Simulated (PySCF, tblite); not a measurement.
# C₆H₁₆AlAsO₂, a complex of two parts: infrared bands, interaction energy, NMR shifts, core binding energies and electronic excitations, part 2 of 4

tblite 0.8.0 and PySCF 2.14.0. Atoms count from 0, parts from 1.

## 4. Counterpoise and decomposition: PBE0-D3(BJ)/def2-SVP

The job: settings as JSON, then the geometry in Å.

```
{"job": {"kind": "inter", "xc": "PBE0", "basis": "def2-SVP", "disp": "d3bj", "pairs": false}, "charge": 0, "multiplicity": 1, "parts": [{"atoms": "0-15", "charge": 0, "multiplicity": 1}, {"atoms": "16-25", "charge": 0, "multiplicity": 1}]}
C     -0.326040     0.589632     0.084740
C     -0.060464    -0.392070    -0.754964
C      1.206144    -1.212029    -0.712383
C      2.278914    -0.556215    -1.573204
O      1.712725    -1.354669     0.612123
C      0.964753    -2.261414     1.392998
H     -1.227183     1.172741     0.012857
H      0.357169     0.846733     0.885385
H     -0.733424    -0.640760    -1.563555
H      1.001617    -2.222383    -1.100838
H      2.431245     0.465674    -1.239660
H      1.971747    -0.552984    -2.615576
H      3.212615    -1.103121    -1.469724
H      0.994997    -3.261864     0.951741
H      1.437706    -2.289529     2.374764
H     -0.073698    -1.934792     1.491345
C      4.862241     1.365745     0.134983
O      3.983449     0.569386     0.857328
Al     3.024748    -0.426208     1.781774
As     1.799959     0.584340     3.627833
H      4.831035     1.109496    -0.929982
H      5.884230     1.221952     0.495981
H      4.599608     2.422081     0.248847
H      3.745851    -1.794714     2.071713
H      2.038882    -0.729741     4.341154
H      3.168654     1.036995     4.045426
```

Method: PBE0-D3(BJ)/def2-SVP interaction energy, counterpoise and uncorrected, gas phase.

Standard output:

```text
part 1, own basis, geometry of the cluster
coarse grid: 12720 points
cycle   1  E = -271.0926812590  dE =  5.291e-01  |g| = 5.681e-01  |ddm| = 3.869e+00
cycle   2  E = -271.0380098024  dE =  5.467e-02  |g| = 7.891e-01  |ddm| = 1.500e+00
cycle   3  E = -271.1613697196  dE = -1.234e-01  |g| = 9.239e-02  |ddm| = 9.655e-01
cycle   4  E = -271.1630044380  dE = -1.635e-03  |g| = 3.116e-02  |ddm| = 1.102e-01
cycle   5  E = -271.1632271166  dE = -2.227e-04  |g| = 9.472e-03  |ddm| = 3.567e-02
cycle   6  E = -271.1632465009  dE = -1.938e-05  |g| = 3.683e-03  |ddm| = 1.123e-02
cycle   7  E = -271.1632499803  dE = -3.479e-06  |g| = 2.814e-04  |ddm| = 3.671e-03
final grid: 120968 points
cycle   8  E = -271.2096775274  dE = -2.990e-05  |g| = 1.036e-02  |ddm| = 3.126e-02
cycle   9  E = -271.2096614976  dE =  1.603e-05  |g| = 1.399e-02  |ddm| = 2.077e-02
cycle  10  E = -271.2097008574  dE = -3.936e-05  |g| = 1.542e-03  |ddm| = 1.241e-02
cycle  11  E = -271.2097013977  dE = -5.403e-07  |g| = 1.582e-04  |ddm| = 1.760e-03
cycle  12  E = -271.2097014002  dE = -2.498e-09  |g| = 1.216e-04  |ddm| = 2.444e-04
cycle  13  E = -271.2097014040  dE = -3.772e-09  |g| = 1.896e-05  |ddm| = 1.276e-04
cycle  14  E = -271.2097014041  dE = -8.583e-11  |g| = 5.245e-06  |ddm| = 2.374e-05
converged SCF energy = -271.2097014041

part 2, own basis, geometry of the cluster
coarse grid: 38880 points
cycle   1  E = -2594.2095404086  dE = -5.520e-01  |g| = 7.092e-01  |ddm| = 3.002e+00
cycle   2  E = -2593.8602613267  dE =  3.493e-01  |g| = 1.452e+00  |ddm| = 1.881e+00
cycle   3  E = -2594.3090823180  dE = -4.488e-01  |g| = 9.435e-02  |ddm| = 1.425e+00
cycle   4  E = -2594.3112512965  dE = -2.169e-03  |g| = 2.884e-02  |ddm| = 1.757e-01
cycle   5  E = -2594.3115083979  dE = -2.571e-04  |g| = 1.363e-02  |ddm| = 6.295e-02
cycle   6  E = -2594.3115425330  dE = -3.414e-05  |g| = 1.251e-03  |ddm| = 1.465e-02
cycle   7  E = -2594.3115427654  dE = -2.324e-07  |g| = 3.331e-04  |ddm| = 1.468e-03
final grid: 79616 points
cycle   8  E = -2594.3115274925  dE = -3.486e-08  |g| = 2.639e-04  |ddm| = 1.061e-03
cycle   9  E = -2594.3115274933  dE = -7.285e-10  |g| = 2.582e-04  |ddm| = 5.615e-04
cycle  10  E = -2594.3115275105  dE = -1.723e-08  |g| = 5.559e-05  |ddm| = 2.898e-04
cycle  11  E = -2594.3115275111  dE = -5.725e-10  |g| = 7.692e-06  |ddm| = 4.557e-05
converged SCF energy = -2594.3115275111

part 1, own basis, relaxed alone
coarse grid: 12720 points
cycle   1  E = -271.0944197110  dE =  5.392e-01  |g| = 5.654e-01  |ddm| = 3.868e+00
cycle   2  E = -271.0423428519  dE =  5.208e-02  |g| = 7.783e-01  |ddm| = 1.470e+00
cycle   3  E = -271.1625153941  dE = -1.202e-01  |g| = 9.157e-02  |ddm| = 9.428e-01
cycle   4  E = -271.1641137336  dE = -1.598e-03  |g| = 3.111e-02  |ddm| = 1.105e-01
cycle   5  E = -271.1643351555  dE = -2.214e-04  |g| = 9.697e-03  |ddm| = 3.590e-02
cycle   6  E = -271.1643558755  dE = -2.072e-05  |g| = 3.610e-03  |ddm| = 1.140e-02
cycle   7  E = -271.1643591947  dE = -3.319e-06  |g| = 2.836e-04  |ddm| = 3.605e-03
final grid: 120968 points
cycle   8  E = -271.2111430505  dE = -2.925e-05  |g| = 1.036e-02  |ddm| = 2.964e-02
cycle   9  E = -271.2111281598  dE =  1.489e-05  |g| = 1.377e-02  |ddm| = 2.060e-02
cycle  10  E = -271.2111665804  dE = -3.842e-05  |g| = 1.577e-03  |ddm| = 1.229e-02
cycle  11  E = -271.2111671459  dE = -5.655e-07  |g| = 1.608e-04  |ddm| = 1.770e-03
cycle  12  E = -271.2111671489  dE = -3.030e-09  |g| = 1.201e-04  |ddm| = 2.457e-04
cycle  13  E = -271.2111671525  dE = -3.653e-09  |g| = 1.642e-05  |ddm| = 1.249e-04
cycle  14  E = -271.2111671526  dE = -6.617e-11  |g| = 4.709e-06  |ddm| = 2.180e-05
converged SCF energy = -271.2111671526

part 2, own basis, relaxed alone
coarse grid: 38880 points
cycle   1  E = -2594.2241410529  dE = -5.581e-01  |g| = 7.052e-01  |ddm| = 2.994e+00
cycle   2  E = -2593.9393398082  dE =  2.848e-01  |g| = 1.359e+00  |ddm| = 1.910e+00
cycle   3  E = -2594.3207798012  dE = -3.814e-01  |g| = 8.392e-02  |ddm| = 1.420e+00
cycle   4  E = -2594.3224017102  dE = -1.622e-03  |g| = 2.395e-02  |ddm| = 1.451e-01
cycle   5  E = -2594.3225886404  dE = -1.869e-04  |g| = 1.155e-02  |ddm| = 5.371e-02
cycle   6  E = -2594.3226178592  dE = -2.922e-05  |g| = 1.230e-03  |ddm| = 1.360e-02
cycle   7  E = -2594.3226180630  dE = -2.038e-07  |g| = 2.919e-04  |ddm| = 1.340e-03
final grid: 79616 points
cycle   8  E = -2594.3225948841  dE = -2.297e-08  |g| = 2.306e-04  |ddm| = 7.555e-04
cycle   9  E = -2594.3225948869  dE = -2.790e-09  |g| = 2.027e-04  |ddm| = 4.178e-04
cycle  10  E = -2594.3225948971  dE = -1.019e-08  |g| = 1.881e-05  |ddm| = 1.996e-04
cycle  11  E = -2594.3225948972  dE = -7.913e-11  |g| = 5.098e-06  |ddm| = 2.091e-05
converged SCF energy = -2594.3225948972

cluster
final grid: 200584 points
cycle   1  E = -2865.5574929738  dE = -4.925e-02  |g| = 7.664e-02  |ddm| = 1.072e+00
cycle   2  E = -2865.5580767261  dE = -5.838e-04  |g| = 7.968e-02  |ddm| = 2.143e-01
cycle   3  E = -2865.5593476802  dE = -1.271e-03  |g| = 2.099e-02  |ddm| = 9.474e-02
cycle   4  E = -2865.5594285478  dE = -8.087e-05  |g| = 5.399e-03  |ddm| = 2.088e-02
cycle   5  E = -2865.5594346018  dE = -6.054e-06  |g| = 2.134e-03  |ddm| = 8.594e-03
cycle   6  E = -2865.5594357357  dE = -1.134e-06  |g| = 6.903e-04  |ddm| = 2.616e-03
cycle   7  E = -2865.5594358542  dE = -1.185e-07  |g| = 1.445e-04  |ddm| = 8.000e-04
cycle   8  E = -2865.5594358594  dE = -5.135e-09  |g| = 3.809e-05  |ddm| = 1.747e-04
cycle   9  E = -2865.5594358597  dE = -3.010e-10  |g| = 1.287e-05  |ddm| = 4.459e-05
converged SCF energy = -2865.5594358597

part 1 in the basis of the cluster
final grid: 200584 points
cycle   1  E = -271.2139186411  dE = -4.226e-03  |g| = 1.556e-02  |ddm| = 5.068e-01
cycle   2  E = -271.2139176037  dE =  1.037e-06  |g| = 1.970e-02  |ddm| = 4.480e-02
cycle   3  E = -271.2139903874  dE = -7.278e-05  |g| = 2.697e-03  |ddm| = 2.158e-02
cycle   4  E = -271.2139917366  dE = -1.349e-06  |g| = 7.999e-04  |ddm| = 3.362e-03
cycle   5  E = -271.2139919020  dE = -1.654e-07  |g| = 1.869e-04  |ddm| = 1.049e-03
cycle   6  E = -271.2139919092  dE = -7.220e-09  |g| = 7.352e-05  |ddm| = 2.204e-04
cycle   7  E = -271.2139919106  dE = -1.367e-09  |g| = 1.576e-05  |ddm| = 7.976e-05
cycle   8  E = -271.2139919107  dE = -6.560e-11  |g| = 3.560e-06  |ddm| = 2.248e-05
converged SCF energy = -271.2139919107

part 2 in the basis of the cluster
final grid: 200584 points
cycle   1  E = -2594.3148927497  dE = -3.372e-03  |g| = 9.868e-03  |ddm| = 4.747e-01
cycle   2  E = -2594.3148859006  dE =  6.849e-06  |g| = 1.406e-02  |ddm| = 2.759e-02
cycle   3  E = -2594.3149238993  dE = -3.800e-05  |g| = 1.610e-03  |ddm| = 1.391e-02
cycle   4  E = -2594.3149244196  dE = -5.203e-07  |g| = 4.317e-04  |ddm| = 2.300e-03
cycle   5  E = -2594.3149244641  dE = -4.449e-08  |g| = 1.410e-04  |ddm| = 7.795e-04
cycle   6  E = -2594.3149244674  dE = -3.301e-09  |g| = 1.255e-05  |ddm| = 1.598e-04
cycle   7  E = -2594.3149244674  dE = -4.775e-11  |g| = 3.429e-06  |ddm| = 2.606e-05
converged SCF energy = -2594.3149244674

Interaction energy (kcal/mol)
  counterpoise      -24.583
  uncorrected       -29.417
  dispersion part    -5.431
  deformation         7.804
  binding           -16.779

Decomposition of the uncorrected value (kcal/mol)
  electrostatic     -53.451
  Pauli              61.587
  orbital           -32.122
  dispersion         -5.431

Charge of each part in the cluster: 0.150 -0.150
```

It took 99 s on 1 thread of Intel Xeon 6975P-C, shared host; peak memory 0.94 GiB.

Contacts at this geometry (a selection, picked against the atoms' radii; other short pairs can be missing):

```csv
atoms,distance (Å),kind (by distance and angle),angle (°)
O4···Al18,1.99,bonding distance,–
C5···Al18,2.79,inside the van der Waals sum,–
H14···Al18,2.52,inside the van der Waals sum,–
```

The decomposition goes in steps from the parts' own densities: electrostatics between them unchanged, then the rise on making their orbitals orthogonal (called Pauli here; it holds the exchange-correlation between the parts too, so it can be small or negative at long range), then orbital relaxation, then the dispersion term. Charges of the parts share the cluster's density out in proportion to the parts' own densities.

The SCF energies in the log hold no dispersion term; the tabulated energies do.

The parts:

```csv
part,SMILES,deformation (kcal/mol),HOMO alone (eV),charge in the cluster (e)
1,C=CC(C)OC,0.92,-7.33,0.150
2,C[O][AlH][AsH2],6.88,-6.92,-0.150
```

## 5. Shielding tensors: PBE0/pcSseg-1

Same as in step 4 but for these lines:

```diff
@@ -1,2 +1,2 @@
-{"job": {"kind": "inter", "xc": "PBE0", "basis": "def2-SVP", "disp": "d3bj", "pairs": false}, "charge": 0, "multiplicity": 1, "parts": [{"atoms": "0-15", "charge": 0, "multiplicity": 1}, {"atoms": "16-25", "charge": 0, "multiplicity": 1}]}
+{"job": {"kind": "nmr", "xc": "PBE0", "basis": "pcSseg-1"}, "charge": 0, "multiplicity": 1, "parts": [{"atoms": "0-15", "charge": 0, "multiplicity": 1}, {"atoms": "16-25", "charge": 0, "multiplicity": 1}]}
 C     -0.326040     0.589632     0.084740
```

Method: GIAO PBE0/pcSseg-1 NMR shielding, non-relativistic, gas phase.

Standard output:

```text
coarse grid: 94680 points
cycle   1  E = -2865.7439199552  dE =  1.980e-01  |g| = 1.095e+00  |ddm| = 4.433e+00
cycle   2  E = -2865.4933657168  dE =  2.506e-01  |g| = 1.504e+00  |ddm| = 2.293e+00
cycle   3  E = -2865.8936805768  dE = -4.003e-01  |g| = 2.857e-01  |ddm| = 1.822e+00
cycle   4  E = -2865.9073200585  dE = -1.364e-02  |g| = 6.451e-02  |ddm| = 2.414e-01
cycle   5  E = -2865.9079188483  dE = -5.988e-04  |g| = 2.438e-02  |ddm| = 5.719e-02
cycle   6  E = -2865.9080200974  dE = -1.012e-04  |g| = 7.267e-03  |ddm| = 2.160e-02
cycle   7  E = -2865.9080294983  dE = -9.401e-06  |g| = 1.269e-03  |ddm| = 6.277e-03
final grid: 200584 points
cycle   8  E = -2865.9080394733  dE = -3.155e-08  |g| = 1.533e-03  |ddm| = 3.595e-03
cycle   9  E = -2865.9080390482  dE =  4.251e-07  |g| = 2.146e-03  |ddm| = 2.963e-03
cycle  10  E = -2865.9080399724  dE = -9.241e-07  |g| = 2.454e-04  |ddm| = 1.669e-03
cycle  11  E = -2865.9080399854  dE = -1.300e-08  |g| = 3.209e-05  |ddm| = 2.057e-04
cycle  12  E = -2865.9080399855  dE = -1.546e-10  |g| = 1.030e-05  |ddm| = 2.899e-05
converged SCF energy = -2865.9080399855

GIAO shielding tensors (ppm)
atom      isotropic    diamagn.    paramagn.     s11        s22        s33       span
  0 C       60.150     259.572    -199.421    -57.326     63.675    174.102    231.428
  1 C       41.477     261.875    -220.398    -81.637     58.350    147.718    229.355
  2 C      101.923     249.496    -147.573     75.089     83.803    146.877     71.789
  3 C      159.540     250.033     -90.494    147.978    152.560    178.081     30.103
  4 O      294.422     404.031    -109.610    257.157    298.204    327.904     70.748
  5 C      130.962     248.103    -117.141     97.887    114.823    180.177     82.290
  6 H       25.797      33.439      -7.642     24.089     24.936     28.366      4.277
  7 H       25.123      35.755     -10.632     21.640     25.820     27.909      6.269
  8 H       25.478      35.743     -10.265     24.089     25.615     26.731      2.642
  9 H       27.465      33.980      -6.516     23.849     26.071     32.475      8.627
 10 H       29.886      34.331      -4.445     26.388     29.754     33.515      7.127
 11 H       30.188      30.589      -0.401     25.785     27.822     36.958     11.173
 12 H       29.782      30.369      -0.588     26.132     28.141     35.072      8.940
 13 H       28.719      30.077      -1.357     24.327     25.770     36.061     11.733
 14 H       27.331      31.467      -4.136     21.349     28.709     31.935     10.586
 15 H       28.175      32.761      -4.585     25.184     26.372     32.970      7.787
 16 C      132.973     235.881    -102.908    106.934    107.921    184.064     77.129
 17 O      307.121     402.888     -95.767    247.036    305.558    368.769    121.733
 18 Al     449.951     794.556    -344.606    405.972    432.468    511.412    105.441
 19 As    2025.474    2879.799    -854.326   1873.620   2009.046   2193.755    320.135
 20 H       27.788      27.606       0.182     22.656     26.606     34.103     11.447
 21 H       27.426      23.366       4.059     22.593     24.802     34.883     12.290
 22 H       27.584      27.634      -0.050     22.906     25.106     34.741     11.835
 23 H       27.149      29.783      -2.634     23.805     24.897     32.744      8.938
 24 H       30.987      29.622       1.364     23.694     26.170     43.096     19.403
 25 H       30.843      28.459       2.384     23.579     25.559     43.392     19.813

== part 1 alone, relaxed ==
coarse grid: 12720 points
cycle   1  E = -271.2568248011  dE =  5.823e-01  |g| = 5.905e-01  |ddm| = 3.321e+00
cycle   2  E = -271.1997275377  dE =  5.710e-02  |g| = 8.215e-01  |ddm| = 1.308e+00
cycle   3  E = -271.3280316444  dE = -1.283e-01  |g| = 1.002e-01  |ddm| = 8.666e-01
cycle   4  E = -271.3298560884  dE = -1.824e-03  |g| = 3.132e-02  |ddm| = 9.268e-02
cycle   5  E = -271.3300713071  dE = -2.152e-04  |g| = 8.932e-03  |ddm| = 2.911e-02
cycle   6  E = -271.3300866787  dE = -1.537e-05  |g| = 4.093e-03  |ddm| = 9.111e-03
cycle   7  E = -271.3300908397  dE = -4.161e-06  |g| = 2.922e-04  |ddm| = 3.294e-03
final grid: 120968 points
cycle   8  E = -271.3779668666  dE = -3.178e-05  |g| = 1.131e-02  |ddm| = 2.518e-02
cycle   9  E = -271.3779481205  dE =  1.875e-05  |g| = 1.540e-02  |ddm| = 1.790e-02
cycle  10  E = -271.3779925669  dE = -4.445e-05  |g| = 1.731e-03  |ddm| = 1.104e-02
cycle  11  E = -271.3779932127  dE = -6.458e-07  |g| = 1.582e-04  |ddm| = 1.616e-03
cycle  12  E = -271.3779932146  dE = -1.866e-09  |g| = 1.336e-04  |ddm| = 2.131e-04
cycle  13  E = -271.3779932190  dE = -4.425e-09  |g| = 1.941e-05  |ddm| = 1.146e-04
cycle  14  E = -271.3779932191  dE = -8.492e-11  |g| = 5.433e-06  |ddm| = 2.058e-05
converged SCF energy = -271.3779932191

GIAO shielding tensors (ppm)
atom      isotropic    diamagn.    paramagn.     s11        s22        s33       span
  0 C       67.588     254.971    -187.383    -50.212     74.744    178.232    228.444
  1 C       38.925     259.367    -220.442    -86.932     55.686    148.020    234.951
  2 C      105.559     244.085    -138.526     82.126     90.926    143.626     61.500
  3 C      160.823     247.167     -86.344    148.347    150.140    183.981     35.634
  4 O      300.185     397.833     -97.648    271.155    299.291    330.109     58.953
  5 C      128.833     245.216    -116.383     94.214    108.010    184.275     90.061
  6 H       26.186      29.541      -3.355     23.373     25.647     29.536      6.162
  7 H       25.981      32.733      -6.751     22.263     24.934     30.747      8.484
  8 H       25.674      32.517      -6.843     24.207     25.191     27.623      3.416
  9 H       28.013      32.336      -4.324     25.651     26.895     31.492      5.841
 10 H       30.607      30.324       0.283     27.294     29.377     35.151      7.857
 11 H       30.603      29.614       0.990     26.712     28.432     36.666      9.954
 12 H       30.222      29.665       0.556     26.225     27.908     36.533     10.308
 13 H       28.620      29.635      -1.014     24.624     26.242     34.995     10.370
 14 H       28.048      29.127      -1.079     24.083     25.438     34.621     10.538
 15 H       28.040      30.697      -2.657     23.604     27.309     33.207      9.603

== part 2 alone, relaxed ==
coarse grid: 38880 points
cycle   1  E = -2594.3949337493  dE = -6.332e-01  |g| = 9.774e-01  |ddm| = 2.792e+00
cycle   2  E = -2594.0899156277  dE =  3.050e-01  |g| = 1.489e+00  |ddm| = 1.673e+00
cycle   3  E = -2594.4923100250  dE = -4.024e-01  |g| = 2.912e-01  |ddm| = 1.405e+00
cycle   4  E = -2594.5067864383  dE = -1.448e-02  |g| = 4.910e-02  |ddm| = 1.969e-01
cycle   5  E = -2594.5069443091  dE = -1.579e-04  |g| = 1.271e-02  |ddm| = 3.672e-02
cycle   6  E = -2594.5069626048  dE = -1.830e-05  |g| = 2.903e-03  |ddm| = 1.630e-02
cycle   7  E = -2594.5069646395  dE = -2.035e-06  |g| = 7.637e-04  |ddm| = 4.902e-03
final grid: 79616 points
cycle   8  E = -2594.5069626207  dE = -1.709e-08  |g| = 8.432e-04  |ddm| = 2.117e-03
cycle   9  E = -2594.5069625670  dE =  5.375e-08  |g| = 1.064e-03  |ddm| = 2.226e-03
cycle  10  E = -2594.5069628309  dE = -2.639e-07  |g| = 1.391e-04  |ddm| = 1.140e-03
cycle  11  E = -2594.5069628348  dE = -3.840e-09  |g| = 3.056e-05  |ddm| = 1.131e-04
cycle  12  E = -2594.5069628349  dE = -1.392e-10  |g| = 2.837e-06  |ddm| = 2.075e-05
converged SCF energy = -2594.5069628349

GIAO shielding tensors (ppm)
atom      isotropic    diamagn.    paramagn.     s11        s22        s33       span
  0 C      129.466     240.140    -110.674    100.086    104.941    183.369     83.283
  1 O      260.970     401.306    -140.336    185.128    232.288    365.495    180.366
  2 Al     374.708     796.459    -421.751    273.811    369.628    480.686    206.875
  3 As    2055.111    2880.515    -825.404   1896.637   2078.987   2189.709    293.071
  4 H       27.222      27.503      -0.281     23.092     24.913     33.659     10.567
  5 H       27.257      28.060      -0.802     22.849     25.311     33.612     10.762
  6 H       27.351      28.129      -0.778     22.953     25.260     33.840     10.887
  7 H       26.496      29.371      -2.875     21.967     24.179     33.341     11.375
  8 H       30.589      30.405       0.185     23.729     25.410     42.630     18.901
  9 H       30.791      29.287       1.504     23.885     24.424     44.064     20.179
```

Wall time 1.8 min (1 thread of Intel Xeon 6975P-C, shared host); peak memory 1.4 GiB.

Shifts follow as δ = σ(reference) − σ, with reference shieldings (ppm) from runs at the same level and on the same kind of geometry: $^{1}$H TMS 31.72, $^{13}$C TMS 186.9, $^{17}$O H2O 336.1, $^{27}$Al AlH4- 490.0, $^{75}$As AsH3 1989. The references are single molecules in the gas phase, so shifts against H2O, NH3, PH3, H3PO4 or CFCl3 are not on the usual liquid scales and can be off by tens of ppm. Shifts against hydride references such as AlH4− lie on their own scale.

```csv
atoms,environment,σ (ppm),δ (ppm)
C1,"carbon bonded to 2 C, H",41.5,145.4
C0,"carbon bonded to C, 2 H",60.2,126.8
C2,"carbon bonded to 2 C, O, H",101.9,85.0
C5,"carbon bonded to O, 3 H",131.0,56.0
C16,"carbon bonded to O, 3 H",133.0,54.0
C3,"carbon bonded to C, 3 H",159.5,27.4
H7,hydrogen on a carbon bonded to C,25.12,6.59
H8,hydrogen on a carbon bonded to 2 C,25.48,6.24
H6,hydrogen on a carbon bonded to C,25.80,5.92
H23,"hydrogen on an aluminium bonded to As, 2 O",27.15,4.57
H14,hydrogen on a carbon bonded to O,27.33,4.39
H21,hydrogen on a carbon bonded to O,27.43,4.29
H9,"hydrogen on a carbon bonded to 2 C, O",27.46,4.25
H22,hydrogen on a carbon bonded to O,27.58,4.13
H20,hydrogen on a carbon bonded to O,27.79,3.93
H15,hydrogen on a carbon bonded to O,28.18,3.54
H13,hydrogen on a carbon bonded to O,28.72,3.00
H12,hydrogen on a carbon bonded to C,29.78,1.94
H10,hydrogen on a carbon bonded to C,29.89,1.83
H11,hydrogen on a carbon bonded to C,30.19,1.53
H25,hydrogen on an arsenic bonded to Al,30.84,0.87
H24,hydrogen on an arsenic bonded to Al,30.99,0.73
O4,"oxygen bonded to 2 C, Al",294.4,41.7
O17,"oxygen bonded to C, Al",307.1,29.0
Al18,"aluminium bonded to As, 2 O, H",450.0,40.0
As19,"arsenic bonded to Al, 2 H",2025,-37
```

Charges from the same density, by scheme (e):

```csv
atoms,Mulliken,IAO,Hirshfeld,ESP fit
C0,-0.14,-0.30,-0.09,-0.35
C1,-0.25,-0.17,-0.05,-0.30
C2,0.04,0.09,0.07,0.30
C3,-0.22,-0.41,-0.12,-0.41
O4,-0.64,-0.33,-0.04,-0.07
C5,-0.02,-0.20,-0.02,-0.29
C16,0.03,-0.17,-0.04,-0.28
O17,-0.77,-0.67,-0.31,-0.22
Al18,1.05,0.77,0.35,0.51
As19,-0.54,-0.25,-0.09,-0.40
```

Mayer bond orders: C0–C1 1.97, C1–C2 1.03, C2–C3 1.05, C2–O4 0.79, O4–C5 0.84, C16–O17 0.91, O17–Al18 0.87, Al18–As19 0.75, O4–Al18 0.24.

Against the parts alone, each relaxed by itself:

```csv
atom,σ alone (ppm),σ in the cluster,shift on binding (ppm)
Al18,374.71,449.95,-75.24
O17,260.97,307.12,-46.15
As19,2055.11,2025.47,+29.64
C0,67.59,60.15,+7.44
O4,300.18,294.42,+5.76
H7,25.98,25.12,+0.86
H10,30.61,29.89,+0.72
H14,28.05,27.33,+0.72
H23,26.50,27.15,-0.65
```

(Continued in part 3 of 4.)
